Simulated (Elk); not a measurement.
# Ru: core-level binding energies

Aim: binding energies of core electrons in Ru: take charge out of one atom's core in a cell of 2 atoms, put it among the valence electrons, and compare total energies and eigenvalues. Runs with the next element on that site test the Z+1 picture of a screened hole. The runs shown use Elk. Its runs: the reference run (Elk); hole of 1 electron in 3d5/2 of atom 1 (Ru) (Elk); hole of 0.5 electron in 3d5/2 of atom 1 (Ru) (Elk); atom 1 (Ru) replaced by Rh (Elk).

Computed with Elk 11.2.3 with local patches (DFT PBEsol, with the methods named in each step, unless a step's input says otherwise).

1 further run of the same task is left out (it didn't finish).

### 1 The structure to begin with

Symmetry: P6_3/mmc, No. 194, hexagonal system. Conventional cell: a = 2.697 Å, b = 2.697 Å, c = 4.370 Å, α = 90.00°, β = 90.00°, γ = 120.00°. Around Ru (site symmetry -6m2) lie 12 Ru at 2.68 to 2.70 Å.

Structure file:

```
CELL_PARAMETERS angstrom
2.69744 0.00000 0.00000
-1.34872 2.33605 0.00000
0.00000 0.00000 4.36985
ATOMIC_POSITIONS crystal
Ru 0.33333 0.66667 0.25000
Ru 0.66667 0.33333 0.75000
```

Elk's input and logs are in atomic units (hartree, bohr).

Atoms are numbered in the order of the input: Ru1, Ru2.

### 2 Ground state, Elk

Contents of elk.in:

```
tasks
  0

xctype
  22

rgkmax
  7.0

gmaxvr
  12.0

lmaxapw
  8

lmaxo
  6

lmaxi
  3

nrmtscf
  1.5

nempty
  5

epspot
  1e-06

epsengy
  1e-05

maxscl
  120

lradstp
  4

swidth
  0.003

sppath
  './'

avec
  5.09742215999 0.00000000000 0.00000000000
  -2.54871108000 4.41449708436 0.00000000000
  0.00000000000 0.00000000000 8.25782389917

atoms
  1
  'Ru.in'
  2
  0.333333333000 0.666666667000 0.250000000000   0.000 0.000 0.000
  0.666666667000 0.333333333000 0.750000000000   0.000 0.000 0.000

ngridk
  11 11 6
```

The species files are Elk's own, with the muffin-tin radius (rmt) typed in their fifth line:

```
Ru.in: 0.301511E-06    2.4000    45.0592    600    : rminsp, rmt, rmaxsp, nrmt
```

Launch:

```console
$ OMP_NUM_THREADS=1 elk
```

stdout:

```text
┌─────────────────────────────────┐
│ Elk code version 11.2.3 started │
└─────────────────────────────────┘

Info(readinput): the functional depends on the density's gradient
 twice the muffin-tin radial points are taken where nrmtscf is not given

┌──────────────────┐
│ Current task : 0 │
└──────────────────┘

Info(findsymcrys): atomic basis shift (lattice) :
   0.000000000      0.5000000000       0.000000000
See GEOMETRY.OUT for new atomic positions

┌──────────────────┐
│ Elk code stopped │
└──────────────────┘
```

INFO.OUT:

```text
┌─────────────────────────┐
│ Elk code version 11.2.3 │
└─────────────────────────┘

All units are atomic (Hartree, Bohr, etc.)

┌─────────────────────────────────────────────────┐
│ Ground-state run starting from atomic densities │
└─────────────────────────────────────────────────┘

Lattice vectors :
   5.097422160       0.000000000       0.000000000
  -2.548711080       4.414497084       0.000000000
   0.000000000       0.000000000       8.257823899

Reciprocal lattice vectors :
   1.232620158      0.7116535799      -0.000000000
   0.000000000       1.423307160       0.000000000
   0.000000000      -0.000000000      0.7608766406

Unit cell volume      :    185.8221386
Brillouin zone volume :    1.334879769

Muffin-tin inner radius fraction :   0.1000000000E-01

Nuclei treated as point charges

Species : 1 (Ru)
 parameters loaded from : Ru.in
 name : ruthenium
 nuclear charge    :   -44.00000000
 electronic charge :    44.00000000
 atomic mass :    184239.3393
 muffin-tin radius :    2.400000000
 number of radial points in muffin-tin :    897
 inner part over the whole radius :   0.9506052066E-02
 number on inner part of muffin-tin    :    641
 approximate nuclear radius :   0.8462081736E-04
 number of mesh points to nuclear radius :    333
 atomic positions (lattice), magnetic fields (Cartesian) :
  1 :   0.33333333  0.16666667  0.25000000    0.00000000  0.00000000  0.00000000
  2 :  -0.33333333 -0.16666667 -0.25000000    0.00000000  0.00000000  0.00000000

Total number of atoms per unit cell :    2
Total muffin-tin volume :    115.8116716
 ratio of muffin-tin to unit cell volume :   0.6232393644

Spin treatment :
 spin-unpolarised

Number of Bravais lattice symmetries :   24
Number of crystal symmetries         :   24
Crystal has inversion symmetry
Real symmetric eigensolver will be used

k-point grid :     11    11     6
k-point offset :    0.000000000       0.000000000       0.000000000
k-point set is reduced with full crystal symmetry group
Total number of k-points :       64

Muffin-tin radius times maximum |G+k| :    7.000000000
 using average radius
Maximum |G+k| for APW functions       :    2.916666667
Maximum (1/2)|G+k|²                   :    4.253472222
Maximum |G| for potential and density :    12.00000000
Constant for pseudocharge density :    7
 order of it for each species :   14
 order of it for pair densities of each species (exact exchange by exxq0 0: 14) :   10
Radial integration step length :    4

G-vector grid sizes :     20    20    32
Number of G-vectors :     5383

Maximum angular momentum used for
 APW functions            :    8
 outer part of muffin-tin :    6
 inner part of muffin-tin :    3

Total nuclear charge    :   -88.00000000
Total core charge       :    56.00000000
Total valence charge    :    32.00000000
Total excess charge     :    0.000000000
Total electronic charge :    88.00000000

Effective Wigner radius, rₛ :   0.7958698591

Number of empty states         :     10
Total number of valence states :     27
Total number of core states    :     56

Third-order local-orbitals added for an l without core states : T
Total number of local-orbitals :     36

Exchange-correlation functional :     22     0     0
 PBEsol, Phys. Rev. Lett. 100, 136406 (2008)
 gradient requirement :    1
 generalised gradient approximation (GGA)

Smearing type :    3
 Fermi-Dirac
Smearing width :   0.3000000000E-02
Effective electronic temperature (K) :    947.3250744

Mixing type :    3
 Broyden mixing, J. Phys. A: Math. Gen. 17, L317 (1984)

Kohn-Sham potential initialised from atomic data

┌──────────────────────────────┐
│ Self-consistent loop started │
└──────────────────────────────┘

┌─────────────────┐
│ Loop number : 1 │
└─────────────────┘

Energies :
 Fermi                       :     0.32062323036587
 sum of occupied eigenvalues :     -5401.7771081093
 electron kinetic            :      9413.7002682066
 core electron kinetic       :      9161.8345270107
 Coulomb                     :     -18211.099095799
 Coulomb potential           :     -14479.120936344
 nuclear-nuclear             :     -1234.5248602236
 electron-nuclear            :     -19514.728637479
 Hartree                     :      2538.1544019040
 Madelung                    :     -10971.538627627
 xc potential                :     -336.35643997199
 exchange                    :     -257.07726797493
 correlation                 :     -5.2929342963991
 electron entropic           :    -0.14186495175812E-02
 total energy                :     -9059.7704485133

Density of states at Fermi energy :    49.70049509
 (states/Hartree/unit cell)

Estimated indirect band gap :   0.8613267463E-03
 from k-point 33 to k-point 34
Estimated direct band gap   :   0.3577227407E-02
 at k-point 34

Charges :
 core                        :    56.00000000
 valence                     :    32.00000000
 interstitial                :    3.639771757
 muffin-tins (core leakage)
  species : 1 (Ru)
   atom 1                    :    42.18011412     ( -0.9066275197E-06)
   atom 2                    :    42.18011412     ( -0.9066275197E-06)
 total in muffin-tins        :    84.36022824
 total calculated charge     :    87.99762239
 total charge                :    88.00000000
 error                       :   0.2377606796E-02

┌─────────────────┐
│ Loop number : 2 │
└─────────────────┘

Energies :
 Fermi                       :     0.32130503232862
 sum of occupied eigenvalues :     -5401.8445427236
 electron kinetic            :      9413.9374301315
 core electron kinetic       :      9162.0005614858
 Coulomb                     :     -18211.334301623
 Coulomb potential           :     -14479.014716627
 nuclear-nuclear             :     -1234.5248602236
 electron-nuclear            :     -19515.318839422
 Hartree                     :      2538.5093980226
 Madelung                    :     -10971.826943310
 xc potential                :     -336.76725622848
 exchange                    :     -257.09185094367
 correlation                 :     -5.2929312031093
 electron entropic           :    -0.14240957658140E-02
 total energy                :     -9059.7830777341

Density of states at Fermi energy :    49.90641991
 (states/Hartree/unit cell)

Estimated indirect band gap :   0.8842255454E-03
 from k-point 33 to k-point 34
Estimated direct band gap   :   0.3587343402E-02
 at k-point 34

Charges :
 core                        :    56.00000000
 valence                     :    32.00000000
 interstitial                :    3.631362885
 muffin-tins (core leakage)
  species : 1 (Ru)
   atom 1                    :    42.18431856     ( -0.9070788138E-06)
   atom 2                    :    42.18431856     ( -0.9070788138E-06)
 total in muffin-tins        :    84.36863711
 total calculated charge     :    87.99761925
 total charge                :    88.00000000
 error                       :   0.2380745222E-02

RMS change in Kohn-Sham potential (target) :   0.1587898266     (  0.1000000000E-05)
Absolute change in total energy (target)   :   0.1262922080E-01 (  0.1000000000E-04)

[... loops left out ...]

┌──────────────────┐
│ Loop number : 15 │
└──────────────────┘

Energies :
 Fermi                       :     0.45381691281310
 sum of occupied eigenvalues :     -5394.1286204919
 electron kinetic            :      9424.2905190432
 core electron kinetic       :      9162.3625352155
 Coulomb                     :     -18220.378527010
 Coulomb potential           :     -14472.787897342
 nuclear-nuclear             :     -1234.5248602236
 electron-nuclear            :     -19540.376147726
 Hartree                     :      2554.5224809400
 Madelung                    :     -10983.984578339
 xc potential                :     -345.63124219359
 exchange                    :     -257.74310643997
 correlation                 :     -5.2922869467048
 electron entropic           :    -0.15030637393591E-02
 total energy                :     -9059.1249044171

Density of states at Fermi energy :    50.82283514
 (states/Hartree/unit cell)

Estimated indirect band gap :   0.1836157758E-03
 from k-point 4 to k-point 37
Estimated direct band gap   :   0.1142809009E-02
 at k-point 37

Charges :
 core                        :    56.00000000
 valence                     :    32.00000000
 interstitial                :    3.216186183
 muffin-tins (core leakage)
  species : 1 (Ru)
   atom 1                    :    42.39190691     ( -0.9223896775E-06)
   atom 2                    :    42.39190691     ( -0.9223896775E-06)
 total in muffin-tins        :    84.78381382
 total calculated charge     :    87.99752988
 total charge                :    88.00000000
 error                       :   0.2470121041E-02

RMS change in Kohn-Sham potential (target) :   0.6135765622E-07 (  0.1000000000E-05)
Absolute change in total energy (target)   :   0.4274050298E-05 (  0.1000000000E-04)

Convergence targets achieved

┌──────────────────┐
│ Loop number : 16 │
└──────────────────┘

Energies :
 Fermi                       :     0.45381684589776
 sum of occupied eigenvalues :     -5394.1286273844
 electron kinetic            :      9424.2905117762
 core electron kinetic       :      9162.3625283148
 Coulomb                     :     -18220.378525620
 Coulomb potential           :     -14472.787897151
 nuclear-nuclear             :     -1234.5248602236
 electron-nuclear            :     -19540.376145780
 Hartree                     :      2554.5224803839
 Madelung                    :     -10983.984577044
 xc potential                :     -345.63124200961
 exchange                    :     -257.74310639433
 correlation                 :     -5.2922869442032
 electron entropic           :    -0.15030637601471E-02
 total energy                :     -9059.1249102459

Density of states at Fermi energy :    50.82283642
 (states/Hartree/unit cell)

Estimated indirect band gap :   0.1836155981E-03
 from k-point 4 to k-point 37
Estimated direct band gap   :   0.1142801609E-02
 at k-point 37

Charges :
 core                        :    56.00000000
 valence                     :    32.00000000
 interstitial                :    3.216186118
 muffin-tins (core leakage)
  species : 1 (Ru)
   atom 1                    :    42.39190694     ( -0.9223904058E-06)
   atom 2                    :    42.39190694     ( -0.9223904058E-06)
 total in muffin-tins        :    84.78381388
 total calculated charge     :    87.99752988
 total charge                :    88.00000000
 error                       :   0.2470120178E-02

┌──────────────────────────────┐
│ Self-consistent loop stopped │
└──────────────────────────────┘

Wrote STATE.OUT
```

EVALCORE.OUT:

```text
Species :    1 (Ru), atom :    1
 n =  1, l =  0, k =  1 :   -804.7289683
 n =  2, l =  0, k =  1 :   -115.2056303
 n =  2, l =  1, k =  1 :   -106.4265086
 n =  2, l =  1, k =  2 :   -101.6195484
 n =  3, l =  0, k =  1 :   -19.80960151
 n =  3, l =  1, k =  1 :   -16.40451739
 n =  3, l =  1, k =  2 :   -15.58853758
 n =  3, l =  2, k =  2 :   -9.557123714
 n =  3, l =  2, k =  3 :   -9.398043493

Species :    1 (Ru), atom :    2
 n =  1, l =  0, k =  1 :   -804.7289683
 n =  2, l =  0, k =  1 :   -115.2056303
 n =  2, l =  1, k =  1 :   -106.4265086
 n =  2, l =  1, k =  2 :   -101.6195484
 n =  3, l =  0, k =  1 :   -19.80960151
 n =  3, l =  1, k =  1 :   -16.40451739
 n =  3, l =  1, k =  2 :   -15.58853758
 n =  3, l =  2, k =  2 :   -9.557123714
 n =  3, l =  2, k =  3 :   -9.398043493
```

Wall time 12 s (1 thread of Arm Neoverse V2, shared host); peak memory 0.05 GiB.

Result: no gap.

(Continued in part 2 of 4.)
